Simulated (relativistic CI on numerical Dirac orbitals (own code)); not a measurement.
# Ions of arsenic: ground levels and radial parameters

Aim: one configuration for each member; how do the lowest level, the moment, the spin-orbit parameter and the size of the open shell change?

The numbers are computed with relativistic CI on numerical Dirac orbitals (own code) version 3 (Dirac-Coulomb-Breit CI, KLI orbitals optimised for each configuration, model QED (radiative potential, 1s self-energy scaled to tabulated hydrogen-like ionisation energies), valence Slater integrals scaled by 0.9), except any that are marked as measured or tabulated.

## Step 1: The atom as given

| Item | Value |
| --- | --- |
| members | As⁸⁺ [Ar] 3d7, As⁹⁺ [Ar] 3d6, As¹⁰⁺ [Ar] 3d5, As¹¹⁺ [Ar] 3d4, As¹²⁺ [Ar] 3d3, As¹³⁺ [Ar] 3d2, As¹⁴⁺ [Ar] 3d |
| Slater scale | 0.9 |

## Step 2: As⁸⁺, [Ar] 3d7

Settings, as recorded:

```ini
atom As  Z=33  charge=8  electrons=25
nucleus A=75  rms_radius_fm=4.0968
hamiltonian dirac-coulomb  breit=on  qed=on  c_scale=1
orbitals kli  potential=per-configuration
slater_scale 0.9
correlation none
mixing on
configurations
  [Ar] 3d7
end
```

Launch:

```console
> python run_levels.py task.json out
```

The settings of every run stand in task.json; they run in order.

From the run's result record (rounded, not every field):

```text
{
  "status": "converged",
  "levels [i, E_cm, J2, conf, term, w_term, jj, w_jj, g, tau_s]": [
    [0, 0, 9, "3d7", "4F", 0.9852, "3d5/2^3", 0.5937, 1.33, "-"],
    [1, 4341.2153, 7, "3d7", "4F", 0.9961, "3d3/2^3 3d5/2^4", 0.845, 1.236, 0.3661],
    [2, 7212.3527, 5, "3d7", "4F", 0.9911, "3d3/2^2 3d5/2^5", 0.6606, 1.029, 0.7406],
    [3, 9072.9896, 3, "3d7", "4F", 0.9833, "3d3/2^3 3d5/2^4", 0.3461, 0.4047, 2.434],
    [4, 32500.598, 9, "3d7", "2G", 0.9038, "3d3/2^3 3d5/2^4", 0.4294, 1.097, 0.04873],
    [5, 32610.221, 5, "3d7", "4P", 0.9813, "3d3/2^3 3d5/2^4", 0.578, 1.593, 0.9113],
    [6, 32673.605, 3, "3d7", "4P", 0.8005, "3d5/2^3", 0.5122, 1.649, 1.39],
    [7, 35417.788, 1, "3d7", "4P", 0.9252, "3d3/2^3 3d5/2^4", 0.7341, 2.519, 1.062]
  ],
  "lines, the strongest and those to the lowest levels [upper, lower, type, S_au, A_per_s, branching]": [
    [1, 0, "M1", 9.902, 2.732, 1],
    [2, 1, "M1", 12.69, 1.35, 1],
    [4, 0, "M1", 0.1786, 16.54, 0.8061],
    [4, 1, "M1", 0.06604, 3.978, 0.1938],
    [5, 1, "M1", 0.005564, 0.565, 0.5149]
  ],
  "n_levels_all": 19,
  "total_energy [Ha]": -2235.3024522,
  "configurations [conf, odd, states, E_av_cm, breit_Ha, qed_Ha, corr_Ha]": [
    ["3d7", 0, 120, 42405.3, 1.053, 0.7094, "-"]
  ],
  "radial 3d7 [Ha, bohr]": {"<r^-3>(3d)": 20.679, "<r^1>(3d)": 0.58868, "<r^2>(3d)": 0.41715, "<r^4>(3d)": 0.33409, "F2(3d,3d)": 0.75629, "F4(3d,3d)": 0.47922, "zeta(3d)": 0.011682}
}
```

Run time: 0.11 s. Hardware: 1 thread, shared host.

## Step 3: As⁹⁺, [Ar] 3d6

Settings: those of step 2 with these lines changed.

```diff
@@ -1,2 +1,2 @@
-atom As  Z=33  charge=8  electrons=25
+atom As  Z=33  charge=9  electrons=24
 nucleus A=75  rms_radius_fm=4.0968
@@ -8,3 +8,3 @@
 configurations
-  [Ar] 3d7
+  [Ar] 3d6
 end
```

Result record:

```text
{
  "status": "converged",
  "levels [i, E_cm, J2, conf, term, w_term, jj, w_jj, g, tau_s]": [
    [0, 0, 8, "3d6", "5D", 0.9876, "3d3/2^3 3d5/2^3", 0.4753, 1.497, "-"],
    [1, 3147.2296, 6, "3d6", "5D", 0.9939, "3d3/2^3 3d5/2^3", 0.5531, 1.498, 0.9312],
    [2, 5034.4444, 4, "3d6", "5D", 0.9864, "3d3/2^2 3d5/2^4", 0.6086, 1.498, 2.333],
    [3, 6257.5019, 2, "3d6", "5D", 0.9842, "3d3/2^3 3d5/2^3", 0.4843, 1.499, 5.884],
    [4, 6843.0078, 0, "3d6", "5D", 0.9826, "3d3/2^2 3d5/2^4", 0.7006, "-", 31.28],
    [5, 40472.678, 12, "3d6", "3H", 0.9771, "3d3/2^3 3d5/2^3", 0.7419, 1.162, "-"],
    [6, 41735.672, 10, "3d6", "3H", 0.8928, "3d3/2^3 3d5/2^3", 0.687, 1.05, 12.91],
    [7, 41781.857, 8, "3d6", "3H", 0.678, "3d5/2^2", 0.4077, 0.905, 0.12]
  ],
  "lines, the strongest and those to the lowest levels [upper, lower, type, S_au, A_per_s, branching]": [
    [1, 0, "M1", 8.94, 1.074, 1],
    [2, 1, "M1", 11.82, 0.4286, 1],
    [3, 2, "M1", 10.33, 0.1699, 1],
    [6, 0, "M1", 0.00017, 0.0303, 0.3912],
    [7, 0, "M1", 0.03339, 7.299, 0.8757]
  ],
  "n_levels_all": 34,
  "total_energy [Ha]": -2227.4395574,
  "configurations [conf, odd, states, E_av_cm, breit_Ha, qed_Ha, corr_Ha]": [
    ["3d6", 0, 210, 63707.2, 1.052, 0.7098, "-"]
  ],
  "radial 3d6 [Ha, bohr]": {"<r^-3>(3d)": 21.89, "<r^1>(3d)": 0.57042, "<r^2>(3d)": 0.38929, "<r^4>(3d)": 0.28471, "F2(3d,3d)": 0.78497, "F4(3d,3d)": 0.49866, "zeta(3d)": 0.01244}
}
```

Run time: 0.11 s. Hardware: 1 thread, shared host.

## Step 4: As¹⁰⁺, [Ar] 3d5

Settings: those of step 3 with these lines changed.

```diff
@@ -1,2 +1,2 @@
-atom As  Z=33  charge=9  electrons=24
+atom As  Z=33  charge=10  electrons=23
 nucleus A=75  rms_radius_fm=4.0968
@@ -8,3 +8,3 @@
 configurations
-  [Ar] 3d6
+  [Ar] 3d5
 end
```

Result record:

```text
{
  "status": "converged",
  "levels [i, E_cm, J2, conf, term, w_term, jj, w_jj, g, tau_s]": [
    [0, 0, 5, "3d5", "6S", 0.9917, "3d3/2^2 3d5/2^3", 0.4212, 1.997, "-"],
    [1, 61058.216, 5, "3d5", "4G", 0.9637, "3d3/2^2 3d5/2^3", 0.3668, 0.5833, 4.173],
    [2, 61223.556, 11, "3d5", "4G", 0.9879, "3d3/2^2 3d5/2^3", 0.492, 1.27, "-"],
    [3, 61481.456, 7, "3d5", "4G", 0.9816, "3d3/2^3 3d5/2^2", 0.3985, 0.9868, 244],
    [4, 61630.936, 9, "3d5", "4G", 0.992, "3d3/2^2 3d5/2^3", 0.6526, 1.171, 398.5],
    [5, 68561.584, 5, "3d5", "4P", 0.6944, "3d5/2", 0.3994, 1.52, 0.01195],
    [6, 69761.311, 3, "3d5", "4P", 0.7466, "3d3/2^3 3d5/2^2", 0.5855, 1.593, 0.01751],
    [7, 71154.903, 1, "3d5", "4P", 0.8769, "3d3/2^2 3d5/2^3", 0.5364, 2.349, 7.62]
  ],
  "lines, the strongest and those to the lowest levels [upper, lower, type, S_au, A_per_s, branching]": [
    [1, 0, "M1", 0.0002341, 0.2396, 0.9998],
    [3, 1, "M1", 12.52, 0.003199, 0.7806],
    [4, 2, "M1", 12.92, 0.002357, 0.9391],
    [5, 0, "M1", 0.05748, 83.27, 0.9947],
    [6, 0, "M1", 0.02488, 56.96, 0.9975]
  ],
  "n_levels_all": 37,
  "total_energy [Ha]": -2218.3367944,
  "configurations [conf, odd, states, E_av_cm, breit_Ha, qed_Ha, corr_Ha]": [
    ["3d5", 0, 252, 104662, 1.052, 0.7103, "-"]
  ],
  "radial 3d5 [Ha, bohr]": {"<r^-3>(3d)": 23.146, "<r^1>(3d)": 0.55371, "<r^2>(3d)": 0.3649, "<r^4>(3d)": 0.24554, "F2(3d,3d)": 0.81294, "F4(3d,3d)": 0.51763, "zeta(3d)": 0.013232}
}
```

It took 0.094 s on 1 thread, shared host.

## Step 5: As¹¹⁺, [Ar] 3d4

Settings: those of step 4 with these lines changed.

```diff
@@ -1,2 +1,2 @@
-atom As  Z=33  charge=10  electrons=23
+atom As  Z=33  charge=11  electrons=22
 nucleus A=75  rms_radius_fm=4.0968
@@ -8,3 +8,3 @@
 configurations
-  [Ar] 3d5
+  [Ar] 3d4
 end
```

Result record:

```text
{
  "status": "converged",
  "levels [i, E_cm, J2, conf, term, w_term, jj, w_jj, g, tau_s]": [
    [0, 0, 0, "3d4", "5D", 0.9725, "3d3/2^2 3d5/2^2", 0.6064, "-", "-"],
    [1, 1114.3225, 2, "3d4", "5D", 0.983, "3d3/2^3 3d5/2", 0.607, 1.499, 13.69],
    [2, 2975.3106, 4, "3d4", "5D", 0.9915, "3d3/2^2 3d5/2^2", 0.6725, 1.498, 2.783],
    [3, 5286.6318, 6, "3d4", "5D", 0.9921, "3d3/2^2 3d5/2^2", 0.487, 1.497, 1.771],
    [4, 7863.2171, 8, "3d4", "5D", 0.9836, "3d3/2 3d5/2^3", 0.4177, 1.496, 2.186],
    [5, 43458.889, 0, "3d4", "3P", 0.9303, "3d3/2^4", 0.5666, "-", 0.009713],
    [6, 43957.328, 8, "3d4", "3H", 0.8627, "3d3/2^3 3d5/2", 0.5377, 0.8377, 0.3351],
    [7, 46400.098, 10, "3d4", "3H", 0.9344, "3d3/2^2 3d5/2^2", 0.8593, 1.043, 2.53]
  ],
  "lines, the strongest and those to the lowest levels [upper, lower, type, S_au, A_per_s, branching]": [
    [1, 0, "M1", 5.873, 0.07307, 1],
    [2, 1, "M1", 10.34, 0.3593, 1],
    [3, 2, "M1", 11.87, 0.5647, 1],
    [5, 1, "M1", 0.05027, 102.9, 0.9999],
    [6, 4, "M1", 0.01767, 2.49, 0.8344]
  ],
  "n_levels_all": 34,
  "total_energy [Ha]": -2207.4961633,
  "configurations [conf, odd, states, E_av_cm, breit_Ha, qed_Ha, corr_Ha]": [
    ["3d4", 0, 210, 70297.3, 1.051, 0.7108, "-"]
  ],
  "radial 3d4 [Ha, bohr]": {"<r^-3>(3d)": 24.449, "<r^1>(3d)": 0.53831, "<r^2>(3d)": 0.34331, "<r^4>(3d)": 0.21388, "F2(3d,3d)": 0.8403, "F4(3d,3d)": 0.53619, "zeta(3d)": 0.01406}
}
```

Run time: 0.097 s. Hardware: 1 thread, shared host.

## Step 6: As¹²⁺, [Ar] 3d3

Settings: those of step 5 with these lines changed.

```diff
@@ -1,2 +1,2 @@
-atom As  Z=33  charge=11  electrons=22
+atom As  Z=33  charge=12  electrons=21
 nucleus A=75  rms_radius_fm=4.0968
@@ -8,3 +8,3 @@
 configurations
-  [Ar] 3d4
+  [Ar] 3d3
 end
```

Result record:

```text
{
  "status": "converged",
  "levels [i, E_cm, J2, conf, term, w_term, jj, w_jj, g, tau_s]": [
    [0, 0, 3, "3d3", "4F", 0.9834, "3d3/2^3", 0.4455, 0.4045, "-"],
    [1, 3167.1943, 5, "3d3", "4F", 0.9933, "3d3/2^2 3d5/2", 0.8076, 1.028, 0.7397],
    [2, 6985.7228, 7, "3d3", "4F", 0.9921, "3d3/2 3d5/2^2", 0.7287, 1.235, 0.4205],
    [3, 11131.138, 9, "3d3", "4F", 0.9736, "3d3/2 3d5/2^2", 0.5021, 1.327, 0.5294],
    [4, 37039.194, 3, "3d3", "4P", 0.8055, "3d3/2^2 3d5/2", 0.6016, 1.635, 0.2011],
    [5, 37264.593, 1, "3d3", "4P", 0.9241, "3d3/2^2 3d5/2", 0.7925, 2.517, 1.94],
    [6, 39809.966, 7, "3d3", "2G", 0.9886, "3d3/2 3d5/2^2", 0.5099, 0.891, 0.0353],
    [7, 41944.007, 9, "3d3", "2G", 0.7358, "3d3/2^2 3d5/2", 0.725, 1.066, 0.02748]
  ],
  "lines, the strongest and those to the lowest levels [upper, lower, type, S_au, A_per_s, branching]": [
    [1, 0, "M1", 9.466, 1.352, 1],
    [2, 1, "M1", 12.67, 2.378, 1],
    [3, 2, "M1", 9.83, 1.889, 1],
    [4, 0, "M1", 0.008746, 2.997, 0.6026],
    [4, 1, "M1", 0.006873, 1.801, 0.3622]
  ],
  "n_levels_all": 19,
  "total_energy [Ha]": -2195.2647696,
  "configurations [conf, odd, states, E_av_cm, breit_Ha, qed_Ha, corr_Ha]": [
    ["3d3", 0, 120, 50806.4, 1.05, 0.7113, "-"]
  ],
  "radial 3d3 [Ha, bohr]": {"<r^-3>(3d)": 25.799, "<r^1>(3d)": 0.52402, "<r^2>(3d)": 0.32404, "<r^4>(3d)": 0.18787, "F2(3d,3d)": 0.86712, "F4(3d,3d)": 0.55438, "zeta(3d)": 0.014924}
}
```

Wall time 0.085 s (1 thread, shared host).

## Step 7: As¹³⁺, [Ar] 3d2

Settings: those of step 6 with these lines changed.

```diff
@@ -1,2 +1,2 @@
-atom As  Z=33  charge=12  electrons=21
+atom As  Z=33  charge=13  electrons=20
 nucleus A=75  rms_radius_fm=4.0968
@@ -8,3 +8,3 @@
 configurations
-  [Ar] 3d3
+  [Ar] 3d2
 end
```

Result record:

```text
{
  "status": "converged",
  "levels [i, E_cm, J2, conf, term, w_term, jj, w_jj, g, tau_s]": [
    [0, 0, 4, "3d2", "3F", 0.9782, "3d3/2^2", 0.7957, 0.672, "-"],
    [1, 6003.3431, 6, "3d2", "3F", 1, "3d3/2 3d5/2", 1, 1.082, 0.1841],
    [2, 12549.803, 8, "3d2", "3F", 0.9925, "3d5/2^2", 0.7264, 1.247, 0.1777],
    [3, 35352.253, 4, "3d2", "1D", 0.742, "3d3/2 3d5/2", 0.7026, 1.112, 0.02949],
    [4, 38537.08, 0, "3d2", "3P", 0.9897, "3d3/2^2", 0.6971, "-", 2.351],
    [5, 41154.907, 2, "3d2", "3P", 1, "3d3/2 3d5/2", 1, 1.5, 0.4654],
    [6, 47172.7, 4, "3d2", "3P", 0.7602, "3d5/2^2", 0.8759, 1.378, 0.03945],
    [7, 53635.819, 8, "3d2", "1G", 0.9925, "3d3/2 3d5/2", 0.7264, 1.001, 0.02959]
  ],
  "lines, the strongest and those to the lowest levels [upper, lower, type, S_au, A_per_s, branching]": [
    [1, 0, "M1", 6.515, 5.432, 1],
    [2, 1, "M1", 6.693, 5.628, 1],
    [3, 0, "M1", 0.07139, 17.02, 0.5018],
    [3, 1, "M1", 0.1237, 16.87, 0.4976],
    [5, 0, "M1", 0.0006845, 0.429, 0.1997]
  ],
  "n_levels_all": 9,
  "total_energy [Ha]": -2181.5046786,
  "configurations [conf, odd, states, E_av_cm, breit_Ha, qed_Ha, corr_Ha]": [
    ["3d2", 0, 45, 29671.1, 1.049, 0.7118, "-"]
  ],
  "radial 3d2 [Ha, bohr]": {"<r^-3>(3d)": 27.2, "<r^1>(3d)": 0.51072, "<r^2>(3d)": 0.3067, "<r^4>(3d)": 0.16624, "F2(3d,3d)": 0.89344, "F4(3d,3d)": 0.57224, "zeta(3d)": 0.015828}
}
```

It took 0.087 s on 1 thread, shared host.

## Step 8: As¹⁴⁺, [Ar] 3d

Settings: those of step 7 with these lines changed.

```diff
@@ -1,2 +1,2 @@
-atom As  Z=33  charge=13  electrons=20
+atom As  Z=33  charge=14  electrons=19
 nucleus A=75  rms_radius_fm=4.0968
@@ -8,3 +8,3 @@
 configurations
-  [Ar] 3d2
+  [Ar] 3d
 end
```

Result record:

```text
{
  "status": "converged",
  "levels [i, E_cm, J2, conf, term, w_term, jj, w_jj, g, tau_s]": [
    [0, 0, 3, "3d", "2D", 1, "3d3/2", 1, 0.798, "-"],
    [1, 9233.3622, 5, "3d", "2D", 1, "3d5/2", 1, 1.199, 0.1179]
  ],
  "lines, the strongest and those to the lowest levels [upper, lower, type, S_au, A_per_s, branching]": [
    [1, 0, "M1", 2.397, 8.481, 1]
  ],
  "n_levels_all": 2,
  "total_energy [Ha]": -2166.1480478,
  "configurations [conf, odd, states, E_av_cm, breit_Ha, qed_Ha, corr_Ha]": [
    ["3d", 0, 10, 5540.02, 1.048, 0.7124, "-"]
  ],
  "radial 3d [Ha, bohr]": {"<r^-3>(3d)": 28.654, "<r^1>(3d)": 0.49826, "<r^2>(3d)": 0.29101, "<r^4>(3d)": 0.14803, "zeta(3d)": 0.016771}
}
```

Run time: 0.089 s. Hardware: 1 thread, shared host.

## Step 9: All members side by side

```csv
ion,open shell,lowest level,LS (%),g,moment (μB),ζ (cm⁻¹),F² (cm⁻¹),<r> (bohr)
As⁸⁺,3d,4F9/2,99,1.330,6.61,2564,165986,0.589
As⁹⁺,3d,5D4,99,1.497,6.69,2730,172281,0.570
As¹⁰⁺,3d,6S5/2,99,1.997,5.91,2904,178421,0.554
As¹¹⁺,3d,5D0,97,-,0.00,3086,184425,0.538
As¹²⁺,3d,4F3/2,98,0.404,0.78,3276,190310,0.524
As¹³⁺,3d,3F2,98,0.672,1.65,3474,196088,0.511
As¹⁴⁺,3d,2D3/2,100,0.798,1.55,3681,-,0.498
```

ζ, F² and <r> are unscaled and averaged over j; the moment is g√(J(J+1)) of the lowest level.

## Step 10: Outcome

| quantity | value |
| --- | --- |
| lowest levels | As⁸⁺ 4F9/2, As⁹⁺ 5D4, As¹⁰⁺ 6S5/2, As¹¹⁺ 5D0, As¹²⁺ 4F3/2, As¹³⁺ 3F2, As¹⁴⁺ 2D3/2 |
| largest moment | 6.69 μB (As⁹⁺) |
| ζ, first and last | 3d 2560, 3d 3680 cm⁻¹ |
| <r>, first and last | 3d 0.589, 3d 0.498 bohr |

The 3d shell shrinks from 0.589 to 0.498 bohr as electrons are stripped. Spin-orbit coupling grows 1.4-fold. The largest moment belongs to As⁹⁺. All lowest levels keep an LS purity of 70 % or more.
